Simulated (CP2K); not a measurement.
# CH7AlBFSi (SMILES F[CH]([AlH2])B[SiH3]): GFN1-xTB

What is the energy difference between two shapes of CH7AlBFSi at GFN1-xTB? 

The results are computed with CP2K 2026.2.

2 further runs of the same task are left out: 1 that didn't finish, 1 set aside as unsound or not needed.

### 1 The system as given

CH7AlBFSi: 12 atoms, total charge 0, spin state singlet. As SMILES, `F[CH]([AlH2])B[SiH3]`. The shape comes from a force field and isn't a relaxed structure. This is one conformer, not always the lowest.

Bond lengths: F1–C2 1.404 Å, C2–Al3 1.985 Å, C2–B4 1.576 Å, B4–Si5 1.910 Å, C2–H6 1.108 Å, Al3–H7 1.631 Å, Al3–H8 1.557 Å, B4–H9 1.246 Å, Si5–H10 1.469 Å, Si5–H11 1.439 Å, Si5–H12 1.493 Å. Some angles: F1–C2–Al3 108.0°, F1–C2–B4 109.0°, Al3–C2–B4 110.4°, C2–B4–Si5 125.9°, F1–C2–H6 109.6°, Al3–C2–H6 108.6°, B4–C2–H6 111.2°, C2–Al3–H7 119.3°, C2–Al3–H8 121.3°, C2–B4–H9 114.4°.

### 2 Energy and forces at GFN1-xTB

Contents of gas.inp:

```
&GLOBAL
    PROJECT_NAME gas
    RUN_TYPE ENERGY_FORCE
    PRINT_LEVEL MEDIUM
&END

&FORCE_EVAL
    METHOD QS
    &DFT
        CHARGE 0
        MULTIPLICITY 1
        &QS
            METHOD XTB
            EPS_DEFAULT 1.0E-10
            &XTB
                GFN_TYPE 1
                CHECK_ATOMIC_CHARGES F
            &END
        &END
        &POISSON
            PERIODIC NONE
            POISSON_SOLVER ANALYTIC
        &END
        &SCF
            SCF_GUESS ATOMIC
            EPS_SCF 1.0E-07
            MAX_SCF 30
            &OT ON
                MINIMIZER DIIS
                PRECONDITIONER FULL_ALL
            &END
            &OUTER_SCF
                EPS_SCF 1.0E-07
                MAX_SCF 8
            &END
        &END
        &PRINT
            &MOMENTS
                PERIODIC F
                REFERENCE COM
                MAX_MOMENT 1
            &END
            &MO_CUBES
                NLUMO 5
                NHOMO -1
                WRITE_CUBE F
            &END
            &HIRSHFELD OFF
            &END
        &END
    &END
    &SUBSYS
        &CELL
            ABC [angstrom] 19.7 21.3 20.7
            PERIODIC NONE
        &END
        &COORD
            F      0.758900     0.848700     1.701400
            C     -0.349900     0.121000     1.240500
            Al     0.180900    -1.787400     1.107500
            B     -0.772500     0.672300    -0.173800
            Si     0.392200     0.940600    -1.663500
            H     -1.180000     0.206400     1.969100
            H      1.425700    -2.204300     0.140200
            H     -0.511700    -2.882300     1.970600
            H     -1.979500     0.965400    -0.272000
            H      0.382900     2.370100    -1.999600
            H     -0.034900     0.128900    -2.772900
            H      1.764900     0.565400    -1.213500
        &END
        &TOPOLOGY
            &CENTER_COORDINATES
            &END
        &END
    &END
    &PRINT
        &FORCES ON
        &END
    &END
&END
```

Started as:

```
OMP_NUM_THREADS=1 cp2k.psmp gas.inp > gas.out
```

What it wrote:

```text
CP2K| version string:                                       CP2K version 2026.2
[...]
 GLOBAL| Method name                                                        CP2K
[...]
 GLOBAL| Run type                                                   ENERGY_FORCE
[...]
                             - Atoms:                                         12
[...]
                             - Spherical basis functions:                     44
[...]
 Number of electrons:                                                         28
[...]
     1 OT DIIS     0.15E+00    0.0     0.03750509       -15.4666885941 -1.55E+01
[...]
    11 OT DIIS     0.15E+00    0.0     0.00000007       -15.5151088693 -5.02E-12
  *** SCF run converged in    11 steps ***
[...]
 TB_DIPOLE| Moment [Debye]         -1.50515123      -1.47987411      -0.25315490
 TB_DIPOLE| Derivative [a.u.]       0.00000000       0.00000000       0.00000000
[...]
 ENERGY| Total FORCE_EVAL ( QS ) energy [hartree]            -15.515108869276048
 FORCES| Atomic forces [hartree/bohr]
 FORCES|   Atom     x               y               z               |f|
 FORCES|      1  4.05100287E-03 -1.08709251E-02  4.33030515E-03   1.23830198E-02
 FORCES|      2 -2.10754674E-02  1.54361714E-02 -1.46084441E-02   2.99308763E-02
 FORCES|      3  1.48973645E-02 -7.53196323E-03 -7.94339825E-03   1.84867389E-02
 FORCES|      4 -2.36834049E-02 -1.12547032E-04  2.43536373E-02   3.39708107E-02
 FORCES|      5  2.31392443E-02  1.02528795E-02 -5.36025306E-04   2.53146892E-02
 FORCES|      6  8.74620453E-03  4.21656361E-03  5.99079792E-03   1.14089948E-02
 FORCES|      7 -9.86557075E-03  2.76026809E-03  8.41069716E-03   1.32547498E-02
 FORCES|      8 -2.49088543E-04  9.64661553E-04 -2.49671510E-04   1.02710899E-03
 FORCES|      9  5.09188249E-03 -1.07830117E-02  3.01252090E-04   1.19285943E-02
 FORCES|     10  1.85962823E-03 -5.26926419E-03 -3.67909919E-03   6.69022668E-03
 FORCES|     11  1.42054468E-03 -1.60431091E-03 -6.85824010E-03   7.18520828E-03
 FORCES|     12 -4.33233998E-03  2.54147796E-03 -9.51181115E-03   1.07565251E-02
 FORCES| Sum     9.80118764E-17  3.60822483E-16  1.54390389E-16
[...]
```

Wall time 0.42 s (1 thread of Arm Neoverse V1, shared host).

### 3 The distorted shape at the same level

Contents of molecule.inp:

```
&GLOBAL
  PROJECT_NAME molecule
  RUN_TYPE ENERGY_FORCE
  PRINT_LEVEL MEDIUM
&END GLOBAL

&FORCE_EVAL
  METHOD Quickstep
  &DFT
    CHARGE 0
    MULTIPLICITY 1
    ! Quickstep
    &QS
      METHOD XTB
      EPS_DEFAULT 1.0E-10
      &XTB
        GFN_TYPE 1
        CHECK_ATOMIC_CHARGES F
      &END XTB
    &END QS
    &POISSON
      PERIODIC NONE
      POISSON_SOLVER ANALYTIC
    &END POISSON
    ! SCF settings
    &SCF
      SCF_GUESS ATOMIC
      EPS_SCF 1.0E-07
      MAX_SCF 30
      &OT ON
        MINIMIZER DIIS
        PRECONDITIONER FULL_ALL
      &END OT
      &OUTER_SCF
        EPS_SCF 1.0E-07
        MAX_SCF 8
      &END OUTER_SCF
    &END SCF
    ! extra output
    &PRINT
      &MOMENTS
        PERIODIC F
        REFERENCE COM
        MAX_MOMENT 1
      &END MOMENTS
      &MO_CUBES
        NLUMO 5
        NHOMO -1
        WRITE_CUBE F
      &END MO_CUBES
      &HIRSHFELD OFF
      &END HIRSHFELD
    &END PRINT
  &END DFT
  &SUBSYS
    &CELL
      ABC [angstrom] 19.7 21.3 20.7
      PERIODIC NONE
    &END CELL
    &COORD
      F      0.745825     0.832022     1.688815
      C     -0.360760     0.118594     1.248032
      Al     0.150245    -1.775667     1.133028
      B     -0.714846     0.702929    -0.171501
      Si     0.385042     0.918411    -1.663504
      H     -1.210834     0.199385     1.979432
      H      1.413348    -2.213077     0.162524
      H     -0.524258    -2.863633     1.943724
      H     -1.936309     0.988483    -0.238705
      H      0.398743     2.387204    -2.001005
      H     -0.055617     0.109413    -2.734632
      H      1.763653     0.536442    -1.202232
    &END COORD
    &TOPOLOGY
      &CENTER_COORDINATES
      &END CENTER_COORDINATES
    &END TOPOLOGY
  &END SUBSYS
  &PRINT
    &FORCES ON
    &END FORCES
  &END PRINT
&END FORCE_EVAL
```

Started as:

```
OMP_NUM_THREADS=1 cp2k.psmp molecule.inp > molecule.out
```

What it wrote:

```text
CP2K| version string:                                       CP2K version 2026.2
[...]
 GLOBAL| Method name                                                        CP2K
[...]
 GLOBAL| Run type                                                   ENERGY_FORCE
[...]
                             - Atoms:                                         12
[...]
                             - Spherical basis functions:                     44
[...]
 Number of electrons:                                                         28
[...]
     1 OT DIIS     0.15E+00    0.0     0.03717427       -15.4588530923 -1.55E+01
[...]
    11 OT DIIS     0.15E+00    0.0     0.00000008       -15.5066825363 -5.34E-12
  *** SCF run converged in    11 steps ***
[...]
 TB_DIPOLE| Moment [Debye]         -1.58822464      -1.44799495      -0.19872334
 TB_DIPOLE| Derivative [a.u.]       0.00000000       0.00000000       0.00000000
[...]
 ENERGY| Total FORCE_EVAL ( QS ) energy [hartree]            -15.506682536320040
 FORCES| Atomic forces [hartree/bohr]
 FORCES|   Atom     x               y               z               |f|
 FORCES|      1  1.25292936E-02 -6.23946422E-03  1.37372614E-02   1.96118960E-02
 FORCES|      2 -2.69056897E-02  1.53682255E-02 -1.54581329E-02   3.46273355E-02
 FORCES|      3  2.18974592E-02 -7.27107444E-03 -1.50726868E-02   2.75599915E-02
 FORCES|      4 -4.73203398E-02 -5.98991679E-03  4.10618205E-02   6.29378007E-02
 FORCES|      5  4.09977393E-02  2.77782235E-02 -7.52977140E-03   5.00913344E-02
 FORCES|      6  1.49402674E-02  5.71940624E-03 -8.74922730E-05   1.59978390E-02
 FORCES|      7 -1.14547478E-02  3.97011369E-03  9.62932251E-03   1.54821479E-02
 FORCES|      8 -4.74231198E-03 -5.18172203E-03  5.19955238E-03   8.73928550E-03
 FORCES|      9  6.16519470E-03 -8.54308156E-03 -3.44428449E-03   1.10840861E-02
 FORCES|     10  1.60650538E-03 -1.58741478E-02 -2.03856115E-03   1.60849358E-02
 FORCES|     11 -1.91588594E-03 -6.89720801E-03 -1.43032534E-02   1.59945352E-02
 FORCES|     12 -5.79748435E-03  3.16064590E-03 -1.16937744E-02   1.34292541E-02
 FORCES| Sum     5.89805982E-17  6.07153217E-18 -1.43982049E-16
[...]
```

Run time: 0.44 s. Hardware: 1 thread of Arm Neoverse V1, shared host.

### 4 Outcome

At GFN1-xTB:

```
                                                  quantity          value
                                 first shape: total energy   -15.51511 Eh
    first shape: dipole moment (from atomic charges alone)         2.13 D
                                  first shape: HOMO energy      -11.41 eV
                            first shape: dispersion energy  -10.66 kJ/mol
                     first shape: largest force on an atom     1.747 eV/Å
                             distorted shape: total energy   -15.50668 Eh
distorted shape: dipole moment (from atomic charges alone)         2.16 D
                              distorted shape: HOMO energy      -11.33 eV
                        distorted shape: dispersion energy  -10.69 kJ/mol
                 distorted shape: largest force on an atom     3.236 eV/Å
                    energy change with the atoms displaced       0.229 eV
```

In words: With the atoms displaced the energy rises by 0.23 eV (22.1 kJ/mol). The first shape isn't relaxed at this level, so the change isn't measured from a minimum. The largest force (first shape) is 1.75 eV/Å: the shape isn't a stationary point for this species at this level. The dipole (first shape) comes from point charges on the atoms alone, without atomic dipoles, so it is partial. The dipole (distorted shape) comes from point charges on the atoms alone, without atomic dipoles, so it is partial.
